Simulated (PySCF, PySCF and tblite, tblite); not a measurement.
# C5H6F2: a scan of ring puckering, part 3 of 4

PySCF and tblite. Atoms count from 0. The steps go on from the part before.

### Step 16. Couplings, coordinate held at -32.6: B3LYP/pcJ-1+6-31G*

What the job is given:

```
{"job": {"kind": "j", "xc": "B3LYP", "basis": {"default": "6-31G*", "H": "pcJ-1", "F": "pcJ-1"}, "nuclei": ["H", "F"], "every": 2, "pop": false}, "charge": 0, "multiplicity": 1}
C     -1.837671     0.068258    -0.516481
C     -0.421965     0.165335    -0.110583
C      0.307213     0.858765     0.778195
C      1.575075     0.325736     0.162040
F      2.692155     0.147093     0.947690
C      0.706323    -0.922026    -0.103841
F      0.594579    -1.742303     0.976623
H     -2.369147     0.981010    -0.258543
H     -2.312629    -0.776586    -0.017013
H     -1.907439    -0.098317    -1.591015
H      0.134556     1.751320     1.352414
H      1.915776     0.843566    -0.733398
H      0.912291    -1.558725    -0.971836
```

The log of the run:

```text
coarse grid: 11328 points
cycle   1  E = -393.6827520110  dE =  9.865e-01  |g| = 7.009e-01  |ddm| = 3.194e+00
cycle   2  E = -393.5989880415  dE =  8.376e-02  |g| = 1.060e+00  |ddm| = 1.236e+00
cycle   3  E = -393.7639331709  dE = -1.649e-01  |g| = 9.639e-02  |ddm| = 7.831e-01
cycle   4  E = -393.7657146579  dE = -1.781e-03  |g| = 3.876e-02  |ddm| = 1.365e-01
cycle   5  E = -393.7660421648  dE = -3.275e-04  |g| = 1.402e-02  |ddm| = 4.968e-02
cycle   6  E = -393.7660855246  dE = -4.336e-05  |g| = 5.229e-03  |ddm| = 1.610e-02
cycle   7  E = -393.7660920716  dE = -6.547e-06  |g| = 1.093e-03  |ddm| = 5.467e-03
final grid: 111480 points
cycle   8  E = -393.7466748060  dE = -9.547e-05  |g| = 8.422e-03  |ddm| = 2.357e-02
cycle   9  E = -393.7466599522  dE =  1.485e-05  |g| = 1.272e-02  |ddm| = 1.721e-02
cycle  10  E = -393.7466887638  dE = -2.881e-05  |g| = 1.162e-03  |ddm| = 1.042e-02
cycle  11  E = -393.7466890116  dE = -2.478e-07  |g| = 3.189e-04  |ddm| = 1.125e-03
cycle  12  E = -393.7466890268  dE = -1.521e-08  |g| = 2.046e-04  |ddm| = 4.286e-04
cycle  13  E = -393.7466890372  dE = -1.040e-08  |g| = 2.431e-05  |ddm| = 1.928e-04
cycle  14  E = -393.7466890373  dE = -1.191e-10  |g| = 1.086e-05  |ddm| = 3.071e-05
converged SCF energy = -393.7466890373

Indirect spin-spin couplings (Hz)
  i      j    bonds     total        FC       PSO       DSO        SD
  4 F    6 F    3    -15.507   -23.024     5.882     0.025     1.609
  4 F    8 H    5      4.720     4.806     0.909    -1.034     0.038
  4 F    9 H    5      0.734     1.048     0.653    -1.055     0.089
  4 F   10 H    3     -3.458    -5.414     2.215    -0.746     0.487
  4 F   11 H    2     73.224    72.347     5.382    -0.906    -3.599
  4 F   12 H    3      1.116    -0.050     1.868    -0.999     0.297
  6 F    8 H    4     -4.118    -4.148    -0.224     0.401    -0.147
  6 F    9 H    4     -3.220    -3.410     1.060    -0.869    -0.001
  6 F   10 H    4     -3.709    -4.289     1.719    -1.257     0.117
  6 F   11 H    3     -0.114     1.169     0.875    -2.044    -0.114
  6 F   12 H    2     84.785    81.458     7.582    -0.909    -3.346
  7 H    8 H    2    -14.501   -13.969     2.174    -2.706         -
  7 H    9 H    2    -13.947   -13.395     2.222    -2.774         -
  7 H   10 H    4     -0.254    -0.270    -0.303     0.319         -
  7 H   12 H    4     -1.126    -0.651     1.040    -1.515         -
  8 H    9 H    2    -21.389   -20.943     2.130    -2.575         -
  8 H   10 H    4     -3.004    -2.609     0.712    -1.106         -
  8 H   11 H    5      5.437     5.854     0.921    -1.339         -
  8 H   12 H    4     -0.268    -0.132     0.252    -0.389         -
  9 H   10 H    4     -1.953    -1.439     0.987    -1.501         -
  9 H   11 H    5      3.947     4.038     0.139    -0.230         -
 10 H   11 H    3      0.566     1.050     0.869    -1.353         -
 10 H   12 H    4      8.511     9.387     1.579    -2.455         -
 11 H   12 H    3      1.728     1.741     0.036    -0.050         -
```

Wall time 39 s (1 thread of Arm Neoverse N1, shared host); peak memory 0.85 GiB.

This run: HOMO -7.30 eV, LUMO -0.68 eV; dipole 3.66 D.

### Step 17. Couplings, coordinate held at -6.9: B3LYP/pcJ-1+6-31G*

What the job is given:

```
{"job": {"kind": "j", "xc": "B3LYP", "basis": {"default": "6-31G*", "H": "pcJ-1", "F": "pcJ-1"}, "nuclei": ["H", "F"], "every": 2, "pop": false}, "charge": 0, "multiplicity": 1}
C     -1.873172    -0.004267    -0.374858
C     -0.438502     0.139445    -0.055829
C      0.341954     1.061101     0.514059
C      1.615493     0.295959     0.271660
F      2.390905     0.007796     1.360323
C      0.691888    -0.859634    -0.223313
F      0.627279    -1.924688     0.629693
H     -2.412332     0.906654    -0.129350
H     -2.292817    -0.836627     0.189735
H     -1.999361    -0.226333    -1.434174
H      0.181965     2.044182     0.912935
H      2.284678     0.704933    -0.492499
H      0.892963    -1.263877    -1.221846
```

The log of the run:

```text
coarse grid: 11328 points
cycle   1  E = -393.7124271412  dE =  9.705e-01  |g| = 6.946e-01  |ddm| = 3.226e+00
cycle   2  E = -393.6341942244  dE =  7.823e-02  |g| = 1.037e+00  |ddm| = 1.164e+00
cycle   3  E = -393.7929037402  dE = -1.587e-01  |g| = 9.817e-02  |ddm| = 7.229e-01
cycle   4  E = -393.7947679703  dE = -1.864e-03  |g| = 3.574e-02  |ddm| = 1.220e-01
cycle   5  E = -393.7950708028  dE = -3.028e-04  |g| = 6.390e-03  |ddm| = 4.179e-02
cycle   6  E = -393.7950792929  dE = -8.490e-06  |g| = 2.633e-03  |ddm| = 8.603e-03
final grid: 111480 points
cycle   7  E = -393.7754515887  dE = -9.309e-05  |g| = 8.457e-03  |ddm| = 2.245e-02
cycle   8  E = -393.7754330278  dE =  1.856e-05  |g| = 1.303e-02  |ddm| = 1.687e-02
cycle   9  E = -393.7754658551  dE = -3.283e-05  |g| = 1.361e-03  |ddm| = 1.044e-02
cycle  10  E = -393.7754662511  dE = -3.960e-07  |g| = 4.207e-04  |ddm| = 1.513e-03
cycle  11  E = -393.7754662878  dE = -3.673e-08  |g| = 2.005e-04  |ddm| = 5.221e-04
cycle  12  E = -393.7754662964  dE = -8.555e-09  |g| = 2.241e-05  |ddm| = 1.665e-04
cycle  13  E = -393.7754662965  dE = -1.020e-10  |g| = 9.645e-06  |ddm| = 2.979e-05
converged SCF energy = -393.7754662965

Indirect spin-spin couplings (Hz)
  i      j    bonds     total        FC       PSO       DSO        SD
  4 F    6 F    3    -10.535   -13.695     1.272     0.217     1.671
  4 F    7 H    5      0.277     0.213     0.919    -0.966     0.111
  4 F    8 H    5     10.420    10.403     0.919    -0.822    -0.080
  4 F    9 H    5      5.803     5.947     0.854    -1.135     0.137
  4 F   10 H    3      0.166    -1.473     1.888    -0.819     0.570
  4 F   11 H    2     65.070    62.844     6.697    -0.957    -3.514
  4 F   12 H    3      0.567    -0.043     1.809    -1.419     0.220
  6 F    7 H    4     -0.386     0.069     0.791    -1.164    -0.083
  6 F    8 H    4     -4.192    -4.551    -0.030     0.482    -0.094
  6 F    9 H    4     -3.514    -3.792     1.017    -0.646    -0.093
  6 F   10 H    4     -2.006    -2.872     1.773    -1.577     0.670
  6 F   11 H    3      1.777     1.768     1.611    -1.699     0.097
  6 F   12 H    2     66.604    63.413     7.554    -0.886    -3.478
  7 H    8 H    2    -14.100   -13.560     2.183    -2.723         -
  7 H    9 H    2    -13.920   -13.376     2.216    -2.760         -
  7 H   11 H    5     -0.282     0.067     0.724    -1.074         -
  7 H   12 H    4     -1.082    -0.616     1.005    -1.471         -
  8 H    9 H    2    -20.564   -20.149     2.126    -2.540         -
  8 H   10 H    4     -3.391    -2.940     0.818    -1.270         -
  8 H   11 H    5      2.783     3.241     0.975    -1.432         -
  8 H   12 H    4     -1.255    -1.035     0.473    -0.694         -
  9 H   10 H    4     -2.998    -2.514     0.890    -1.374         -
  9 H   11 H    5      3.205     3.441     0.451    -0.686         -
  9 H   12 H    4     -1.117    -1.270    -0.449     0.601         -
 10 H   11 H    3      0.630     1.037     0.801    -1.208         -
 10 H   12 H    4      3.491     4.300     1.376    -2.184         -
 11 H   12 H    3      3.292     3.148    -0.228     0.372         -
```

It took 38 s on 1 thread of Arm Neoverse N1, shared host; peak memory 0.95 GiB.

This run: HOMO -7.52 eV, LUMO -0.23 eV; dipole 3.55 D.

### Step 18. Couplings, coordinate held at 20.5: B3LYP/pcJ-1+6-31G*

What the job is given:

```
{"job": {"kind": "j", "xc": "B3LYP", "basis": {"default": "6-31G*", "H": "pcJ-1", "F": "pcJ-1"}, "nuclei": ["H", "F"], "every": 2, "pop": false}, "charge": 0, "multiplicity": 1}
C     -1.883911    -0.055721    -0.192265
C     -0.429800     0.134520    -0.037038
C      0.416638     1.159937     0.124239
C      1.599669     0.257711     0.364136
F      1.779439    -0.019841     1.692416
C      0.728084    -0.810263    -0.353202
F      0.720119    -2.073328     0.174809
H     -2.417911     0.851805     0.077371
H     -2.213541    -0.875510     0.444969
H     -2.120566    -0.324748    -1.221974
H      0.290864     2.207277     0.320015
H      2.588890     0.491199    -0.043737
H      0.945675    -0.911653    -1.418254
```

The log of the run:

```text
coarse grid: 11328 points
cycle   1  E = -393.7047308819  dE =  9.779e-01  |g| = 6.995e-01  |ddm| = 3.208e+00
cycle   2  E = -393.6242658242  dE =  8.047e-02  |g| = 1.049e+00  |ddm| = 1.226e+00
cycle   3  E = -393.7861366239  dE = -1.619e-01  |g| = 9.764e-02  |ddm| = 7.705e-01
cycle   4  E = -393.7879887656  dE = -1.852e-03  |g| = 3.586e-02  |ddm| = 1.324e-01
cycle   5  E = -393.7882941862  dE = -3.054e-04  |g| = 6.200e-03  |ddm| = 4.361e-02
cycle   6  E = -393.7883020907  dE = -7.904e-06  |g| = 2.669e-03  |ddm| = 9.163e-03
final grid: 111480 points
cycle   7  E = -393.7678658588  dE = -9.441e-05  |g| = 8.362e-03  |ddm| = 2.200e-02
cycle   8  E = -393.7678511957  dE =  1.466e-05  |g| = 1.246e-02  |ddm| = 1.677e-02
cycle   9  E = -393.7678794516  dE = -2.826e-05  |g| = 1.206e-03  |ddm| = 1.036e-02
cycle  10  E = -393.7678797206  dE = -2.690e-07  |g| = 3.801e-04  |ddm| = 1.313e-03
cycle  11  E = -393.7678797483  dE = -2.775e-08  |g| = 1.991e-04  |ddm| = 4.714e-04
cycle  12  E = -393.7678797576  dE = -9.343e-09  |g| = 2.607e-05  |ddm| = 1.767e-04
cycle  13  E = -393.7678797578  dE = -1.452e-10  |g| = 1.028e-05  |ddm| = 3.514e-05
converged SCF energy = -393.7678797578

Indirect spin-spin couplings (Hz)
  i      j    bonds     total        FC       PSO       DSO        SD
  4 F    6 F    3    -14.561   -18.862     2.765     0.144     1.393
  4 F    7 H    5      0.350     0.371     0.742    -0.722    -0.041
  4 F    8 H    5     11.723    11.653     0.601    -0.359    -0.172
  4 F    9 H    5     13.557    13.660     1.025    -1.156     0.029
  4 F   10 H    3      2.734     2.234     1.192    -0.899     0.208
  4 F   11 H    2     76.672    73.576     7.545    -0.932    -3.518
  4 F   12 H    3      2.133     2.897     1.195    -1.909    -0.050
  6 F    8 H    4     -1.016    -1.393     0.005     0.455    -0.082
  6 F    9 H    4     -1.013    -1.477     0.953    -0.376    -0.113
  6 F   10 H    4     17.278    17.334     1.208    -1.813     0.548
  6 F   11 H    3      0.534    -0.506     1.909    -1.167     0.299
  6 F   12 H    2     66.275    64.580     6.026    -0.904    -3.427
  7 H    8 H    2    -13.865   -13.313     2.184    -2.736         -
  7 H    9 H    2    -14.108   -13.569     2.204    -2.743         -
  7 H   11 H    5     -0.602    -0.170     0.927    -1.359         -
  7 H   12 H    4     -1.158    -0.705     0.954    -1.408         -
  8 H    9 H    2    -21.313   -20.898     2.099    -2.514         -
  8 H   10 H    4     -2.732    -2.234     0.939    -1.437         -
  8 H   11 H    5     -0.185     0.289     1.031    -1.505         -
  8 H   12 H    4     -2.028    -1.699     0.725    -1.055         -
  9 H   10 H    4     -3.544    -3.119     0.772    -1.197         -
  9 H   11 H    5      0.553     0.935     0.806    -1.187         -
  9 H   12 H    4     -2.491    -2.595    -0.394     0.499         -
 10 H   11 H    3     -0.355     0.031     0.787    -1.172         -
 10 H   12 H    4     -3.192    -2.549     1.125    -1.769         -
 11 H   12 H    3      2.654     2.587    -0.097     0.164         -
```

Run time: 38 s. Hardware: 1 thread of Arm Neoverse N1, shared host; peak memory 0.8 GiB.

This run: HOMO -7.45 eV, LUMO -0.44 eV; dipole 3.33 D.

### Step 19. Couplings, coordinate held at -20.3: B3LYP/pcJ-1+6-31G*

What the job is given:

```
{"job": {"kind": "j", "xc": "B3LYP", "basis": {"default": "6-31G*", "H": "pcJ-1", "F": "pcJ-1"}, "nuclei": ["H", "F"], "every": 2, "pop": false}, "charge": 0, "multiplicity": 1}
C     -1.853772     0.030698    -0.457614
C     -0.430620     0.145595    -0.082117
C      0.320423     0.962772     0.666234
C      1.599533     0.309802     0.216351
F      2.585837     0.070153     1.136307
C      0.691452    -0.892860    -0.163907
F      0.599846    -1.821792     0.832552
H     -2.388011     0.944833    -0.212134
H     -2.310004    -0.806076     0.071465
H     -1.942437    -0.165582    -1.525645
H      0.150036     1.897564     1.165882
H      2.081731     0.788106    -0.639491
H      0.894152    -1.438092    -1.092425
```

The log of the run:

```text
coarse grid: 11328 points
cycle   1  E = -393.7048744142  dE =  9.783e-01  |g| = 6.963e-01  |ddm| = 3.208e+00
cycle   2  E = -393.6255128233  dE =  7.936e-02  |g| = 1.043e+00  |ddm| = 1.239e+00
cycle   3  E = -393.7854806353  dE = -1.600e-01  |g| = 9.692e-02  |ddm| = 7.859e-01
cycle   4  E = -393.7873018791  dE = -1.821e-03  |g| = 3.607e-02  |ddm| = 1.341e-01
cycle   5  E = -393.7876064514  dE = -3.046e-04  |g| = 7.894e-03  |ddm| = 4.446e-02
cycle   6  E = -393.7876174872  dE = -1.104e-05  |g| = 4.267e-03  |ddm| = 1.056e-02
cycle   7  E = -393.7876216404  dE = -4.153e-06  |g| = 1.087e-03  |ddm| = 4.377e-03
final grid: 111480 points
cycle   8  E = -393.7667136432  dE = -9.430e-05  |g| = 8.158e-03  |ddm| = 2.299e-02
cycle   9  E = -393.7666996726  dE =  1.397e-05  |g| = 1.221e-02  |ddm| = 1.650e-02
cycle  10  E = -393.7667269237  dE = -2.725e-05  |g| = 1.255e-03  |ddm| = 1.013e-02
cycle  11  E = -393.7667272222  dE = -2.985e-07  |g| = 3.072e-04  |ddm| = 1.213e-03
cycle  12  E = -393.7667272350  dE = -1.281e-08  |g| = 2.209e-04  |ddm| = 4.445e-04
cycle  13  E = -393.7667272468  dE = -1.175e-08  |g| = 1.785e-05  |ddm| = 1.955e-04
cycle  14  E = -393.7667272468  dE = -6.344e-11  |g| = 8.627e-06  |ddm| = 2.598e-05
converged SCF energy = -393.7667272468

Indirect spin-spin couplings (Hz)
  i      j    bonds     total        FC       PSO       DSO        SD
  4 F    6 F    3    -13.704   -18.766     3.399     0.137     1.526
  4 F    8 H    5      7.767     7.814     0.938    -0.962    -0.023
  4 F    9 H    5      2.679     2.920     0.738    -1.098     0.119
  4 F   10 H    3     -1.763    -3.628     2.079    -0.783     0.570
  4 F   11 H    2     67.478    65.960     5.979    -0.945    -3.517
  4 F   12 H    3      0.388    -0.594     1.867    -1.169     0.284
  6 F    7 H    4     -0.302     0.260     0.641    -1.125    -0.078
  6 F    8 H    4     -5.482    -5.688    -0.121     0.445    -0.118
  6 F    9 H    4     -4.205    -4.390     1.017    -0.780    -0.052
  6 F   10 H    4     -5.457    -6.328     1.805    -1.403     0.469
  6 F   11 H    3      2.274     2.992     1.240    -1.912    -0.046
  6 F   12 H    2     74.249    70.705     7.878    -0.893    -3.441
  7 H    8 H    2    -14.286   -13.752     2.177    -2.712         -
  7 H    9 H    2    -13.863   -13.313     2.221    -2.770         -
  7 H   10 H    4     -0.186    -0.223    -0.329     0.365         -
  7 H   12 H    4     -1.077    -0.604     1.032    -1.506         -
  8 H    9 H    2    -20.847   -20.421     2.126    -2.552         -
  8 H   10 H    4     -3.406    -2.986     0.759    -1.178         -
  8 H   11 H    5      4.419     4.854     0.947    -1.383         -
  8 H   12 H    4     -0.807    -0.634     0.349    -0.523         -
  9 H   10 H    4     -2.582    -2.080     0.950    -1.451         -
  9 H   11 H    5      3.860     4.014     0.276    -0.430         -
  9 H   12 H    4     -0.496    -0.625    -0.377     0.506         -
 10 H   11 H    3      0.807     1.253     0.833    -1.279         -
 10 H   12 H    4      6.891     7.746     1.495    -2.351         -
 11 H   12 H    3      2.650     2.577    -0.104     0.178         -
```

Wall time 39 s (1 thread of Arm Neoverse N1, shared host); peak memory 0.8 GiB.

This run: HOMO -7.42 eV, LUMO -0.40 eV; dipole 3.61 D.

### Step 20. Couplings, coordinate held at 7.1: B3LYP/pcJ-1+6-31G*

What the job is given:

```
{"job": {"kind": "j", "xc": "B3LYP", "basis": {"default": "6-31G*", "H": "pcJ-1", "F": "pcJ-1"}, "nuclei": ["H", "F"], "every": 2, "pop": false}, "charge": 0, "multiplicity": 1}
C     -1.884702    -0.035311    -0.279648
C     -0.437538     0.135102    -0.043042
C      0.376166     1.130572     0.318661
C      1.618057     0.277906     0.320718
F      2.095713    -0.017474     1.567769
C      0.704443    -0.833271    -0.282698
F      0.670221    -2.018993     0.395626
H     -2.423908     0.869782    -0.013287
H     -2.256712    -0.867619     0.316777
H     -2.068068    -0.271977    -1.327769
H      0.231388     2.155466     0.599952
H      2.477902     0.592068    -0.281278
H      0.911488    -1.071995    -1.331063
```

The log of the run:

```text
coarse grid: 11328 points
cycle   1  E = -393.7122061627  dE =  9.704e-01  |g| = 6.957e-01  |ddm| = 3.227e+00
cycle   2  E = -393.6334516830  dE =  7.875e-02  |g| = 1.040e+00  |ddm| = 1.165e+00
cycle   3  E = -393.7930238834  dE = -1.596e-01  |g| = 9.837e-02  |ddm| = 7.187e-01
cycle   4  E = -393.7948944829  dE = -1.871e-03  |g| = 3.580e-02  |ddm| = 1.205e-01
cycle   5  E = -393.7951988257  dE = -3.043e-04  |g| = 6.205e-03  |ddm| = 4.168e-02
cycle   6  E = -393.7952070500  dE = -8.224e-06  |g| = 2.397e-03  |ddm| = 8.681e-03
final grid: 111480 points
cycle   7  E = -393.7758095895  dE = -9.522e-05  |g| = 8.106e-03  |ddm| = 2.244e-02
cycle   8  E = -393.7757967596  dE =  1.283e-05  |g| = 1.194e-02  |ddm| = 1.522e-02
cycle   9  E = -393.7758222328  dE = -2.547e-05  |g| = 1.098e-03  |ddm| = 9.072e-03
cycle  10  E = -393.7758224402  dE = -2.074e-07  |g| = 3.106e-04  |ddm| = 1.037e-03
cycle  11  E = -393.7758224596  dE = -1.940e-08  |g| = 1.173e-04  |ddm| = 3.592e-04
cycle  12  E = -393.7758224629  dE = -3.299e-09  |g| = 3.091e-05  |ddm| = 1.326e-04
cycle  13  E = -393.7758224632  dE = -2.166e-10  |g| = 1.043e-05  |ddm| = 3.291e-05
converged SCF energy = -393.7758224632

Indirect spin-spin couplings (Hz)
  i      j    bonds     total        FC       PSO       DSO        SD
  4 F    6 F    3    -10.815   -13.819     1.195     0.213     1.596
  4 F    7 H    5      0.398     0.377     0.850    -0.853     0.024
  4 F    8 H    5     11.949    11.878     0.809    -0.607    -0.130
  4 F    9 H    5     10.308    10.386     0.962    -1.156     0.115
  4 F   10 H    3      1.974     0.846     1.559    -0.864     0.433
  4 F   11 H    2     68.270    65.448     7.304    -0.956    -3.526
  4 F   12 H    3      1.698     1.734     1.567    -1.698     0.095
  6 F    7 H    4     -0.254     0.069     0.923    -1.190    -0.055
  6 F    8 H    4     -2.372    -2.788     0.011     0.491    -0.086
  6 F    9 H    4     -2.355    -2.749     1.012    -0.510    -0.108
  6 F   10 H    4      6.852     6.382     1.531    -1.727     0.666
  6 F   11 H    3      0.647     0.002     1.838    -1.417     0.224
  6 F   12 H    2     64.014    61.498     6.859    -0.893    -3.450
  7 H    8 H    2    -13.949   -13.405     2.183    -2.726         -
  7 H    9 H    2    -14.083   -13.543     2.210    -2.749         -
  7 H   11 H    5     -0.498    -0.097     0.843    -1.244         -
  7 H   12 H    4     -1.138    -0.678     0.980    -1.440         -
  8 H    9 H    2    -20.688   -20.276     2.119    -2.531         -
  8 H   10 H    4     -3.116    -2.633     0.889    -1.372         -
  8 H   11 H    5      0.957     1.428     1.005    -1.476         -
  8 H   12 H    4     -1.672    -1.397     0.605    -0.880         -
  9 H   10 H    4     -3.381    -2.931     0.817    -1.267         -
  9 H   11 H    5      1.948     2.266     0.641    -0.959         -
  9 H   12 H    4     -1.867    -2.005    -0.446     0.585         -
 10 H   11 H    3      0.152     0.538     0.788    -1.173         -
 10 H   12 H    4     -0.667     0.063     1.237    -1.967         -
 11 H   12 H    3      3.298     3.153    -0.233     0.378         -
```

It took 38 s on 1 thread of Arm Neoverse N1, shared host; peak memory 0.85 GiB.

This run: HOMO -7.52 eV, LUMO -0.25 eV; dipole 3.46 D.

(Continued in part 4 of 4.)
